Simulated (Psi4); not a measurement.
# SnH2 (SMILES [H][Sn][H]): LRC-wPBEh/def2-TZVPPD (density fitting, core potential, IEF-PCM n-heptane)

Aim: the energy difference between two shapes of SnH2 at LRC-wPBEh/def2-TZVPPD (density fitting, core potential, IEF-PCM n-heptane), from 2 runs. Input form: a Python script.

Program for the calculation: Psi4 1.11.

5 further runs of the same task are left out: 3 that didn't finish, 2 set aside as unsound or not needed.

## 1. The system as given

SnH2 has 3 atoms, charge 0, and is taken as a singlet. SMILES: `[H][Sn][H]`. The shape comes from GFN2-xTB, which is rough for such elements, and wasn't checked as a minimum.

Bond lengths: Sn1–H2 1.800 Å, Sn1–H3 1.800 Å. Angles: H2–Sn1–H3 87.0°.

## 2. The energy at LRC-wPBEh/def2-TZVPPD (density fitting, core potential, IEF-PCM n-heptane)

calc.py

```python
import psi4

psi4.set_memory(1600000000)
psi4.set_num_threads(1)
psi4.core.set_output_file('psi4.out', False)

mol = psi4.geometry("""
0 1
Sn     0.00975099    -0.01674297    -1.64419401
H      2.33660856    -0.03358043     0.83678963
H     -2.34635955     0.05032341     0.80740438
units bohr
symmetry c1
""")

psi4.set_options({
    'basis': 'def2-TZVPPD',
    'scf_type': 'mem_df',
    'pcm': True,
})
psi4.pcm_helper("""
  Units = Angstrom
  Medium {
    SolverType = IEFPCM
    Solvent = C7H16
  }
  Cavity {
    Type = GePol
    RadiiSet = UFF
    Scaling = False
    Area = 0.4
    Mode = Implicit
  }
""")

result, w = psi4.energy("lrc-wpbeh", return_wfn=True)
print(f'total energy {result:.8f} hartree = {result * 27.211386:.5f} eV')
```

On the command line:

```
$ python calc.py
```

psi4.out:

```text
[...]
    !!!  WARNING: ECP capability is in beta. Please check occupations closely.  !!!
[...]
  Running in c1 symmetry.
[...]
  Nuclear repulsion =   13.150224990477998
[...]
  Multiplicity = 1
[...]
  Nalpha       = 12
  Nbeta        = 12
[...]
    Number of basis functions: 90
[...]
   @DF-RKS iter   1:  -215.35276632531836   -1.26614e+00   6.02015e-03 DIIS/ADIIS
[...]
   @DF-RKS iter   7:  -215.47385049863072   -6.76092e-07   6.34654e-07 DIIS
[...]
    Orbital Energies [Eh]
    ---------------------
    Doubly Occupied:
       1A     -5.178641     2A     -3.529793     3A     -3.516544
       4A     -3.512780     5A     -1.107385     6A     -1.103482
       7A     -1.100153     8A     -1.092459     9A     -1.088673
      10A     -0.555167    11A     -0.360190    12A     -0.307594
[...]
  @DF-RKS Final Energy:  -215.47385049863072
   => Energetics <=
    Nuclear Repulsion Energy =             13.1502249904779980
    One-Electron Energy =                -403.5846093558235452
    Two-Electron Energy =                 188.0781584875135763
    DFT Exchange-Correlation Energy =     -13.1140948785313007
    Empirical Dispersion Energy =           0.0000000000000000
    VV10 Nonlocal Energy =                  0.0000000000000000
    PCM Polarization Energy =              -0.0035297422674782
    Total Energy =                       -215.4738504986307248
[...]
 Multipole Moments:
 ------------------------------------------------------------------------------------
     Multipole            Electronic (a.u.)      Nuclear  (a.u.)        Total (a.u.)
 ------------------------------------------------------------------------------------
 L = 1.  Multiply by 2.5417464519 to convert [e a0] to [Debye]
 Dipole X            :         -0.0265891            0.0241694           -0.0024197
 Dipole Y            :         -4.3987674            3.9541868           -0.4445806
 Dipole Z            :          0.0000244           -0.0000000            0.0000244
 Magnitude           :                                                    0.4445872
[...]
```

Standard output:

```text
total energy -215.47385050 hartree = -5863.34212 eV
```

It took 8.4 s on 1 thread of Intel Xeon Platinum 8259CL at 2.50GHz (Skylake/Cascade Lake), shared host; peak memory 0.41 GiB.

## 3. The distorted shape at the same level

h2sn.xyz

```xyz
3
H2Sn
Sn    -0.027079     0.005900    -0.871899
H      1.221945    -0.019440     0.451016
H     -1.245097     0.071044     0.459339
```

run.py

```python
import psi4

psi4.set_memory(1600000000)
psi4.set_num_threads(1)
psi4.set_output_file('psi4.out', False)

with open('h2sn.xyz') as f:
    atoms = ''.join(f.readlines()[2:])
geom = psi4.geometry('0 1\n' + atoms + 'symmetry c1')

psi4.set_options(dict(basis='def2-TZVPPD', reference='rks', scf_type='mem_df', pcm=True))
psi4.pcm_helper("""
  Units = Angstrom
  Medium {
    SolverType = IEFPCM
    Solvent = C7H16
  }
  Cavity {
    Type = GePol
    RadiiSet = UFF
    Scaling = False
    Area = 0.4
    Mode = Implicit
  }
""")

e = psi4.energy('lrc-wpbeh')
print('E =', round(e, 9))
```

On the command line:

```
$ python run.py
```

psi4.out:

```text
[...]
    !!!  WARNING: ECP capability is in beta. Please check occupations closely.  !!!
[...]
  Running in c1 symmetry.
[...]
  Nuclear repulsion =   13.060384624066975
[...]
  Multiplicity = 1
[...]
  Nalpha       = 12
  Nbeta        = 12
[...]
    Number of basis functions: 90
[...]
   @DF-RKS iter   1:  -215.35208812064278   -1.28071e+00   6.01730e-03 ADIIS/DIIS
[...]
   @DF-RKS iter   7:  -215.47330890789115   -6.24370e-07   6.34477e-07 DIIS
[...]
    Orbital Energies [Eh]
    ---------------------
    Doubly Occupied:
       1A     -5.179410     2A     -3.530498     3A     -3.517343
       4A     -3.513553     5A     -1.108005     6A     -1.104198
       7A     -1.100854     8A     -1.092994     9A     -1.089449
      10A     -0.553891    11A     -0.357646    12A     -0.308984
[...]
  @DF-RKS Final Energy:  -215.47330890789115
   => Energetics <=
    Nuclear Repulsion Energy =             13.0603846240669750
    One-Electron Energy =                -403.3962416684897789
    Two-Electron Energy =                 187.9772379958060640
    DFT Exchange-Correlation Energy =     -13.1110836466026814
    Empirical Dispersion Energy =           0.0000000000000000
    VV10 Nonlocal Energy =                  0.0000000000000000
    PCM Polarization Energy =              -0.0036062126717149
    Total Energy =                       -215.4733089078911519
[...]
 Multipole Moments:
 ------------------------------------------------------------------------------------
     Multipole            Electronic (a.u.)      Nuclear  (a.u.)        Total (a.u.)
 ------------------------------------------------------------------------------------
 L = 1.  Multiply by 2.5417464519 to convert [e a0] to [Debye]
 Dipole X            :          0.0643739           -0.0447300            0.0196438
 Dipole Y            :         -4.5091592            4.0210293           -0.4881299
 Dipole Z            :          0.0000393            0.0000000            0.0000393
 Magnitude           :                                                    0.4885250
[...]
```

On the terminal:

```text
E = -215.473308908
```

Run time: 9 s. Hardware: 1 thread of Intel Xeon Platinum 8259CL at 2.50GHz (Skylake/Cascade Lake), shared host; peak memory 0.41 GiB.

## 4. Outcome

At LRC-wPBEh/def2-TZVPPD (density fitting, core potential, IEF-PCM n-heptane):

```
                                   quantity          value
                  first shape: total energy  -215.47385 Eh
                 first shape: dipole moment         1.13 D
                   first shape: HOMO energy       -8.37 eV
                   first shape: LUMO energy       -1.05 eV
                 first shape: HOMO–LUMO gap        7.32 eV
    first shape: solvent term in the energy    -9.3 kJ/mol
              distorted shape: total energy  -215.47331 Eh
             distorted shape: dipole moment         1.24 D
               distorted shape: HOMO energy       -8.41 eV
               distorted shape: LUMO energy       -1.06 eV
             distorted shape: HOMO–LUMO gap        7.35 eV
distorted shape: solvent term in the energy    -9.5 kJ/mol
     energy change with the atoms displaced       0.015 eV
```

With the atoms displaced the energy rises by 0.01 eV (0.3 kcal/mol). The first shape isn't relaxed at this level, so the change isn't measured from a minimum.
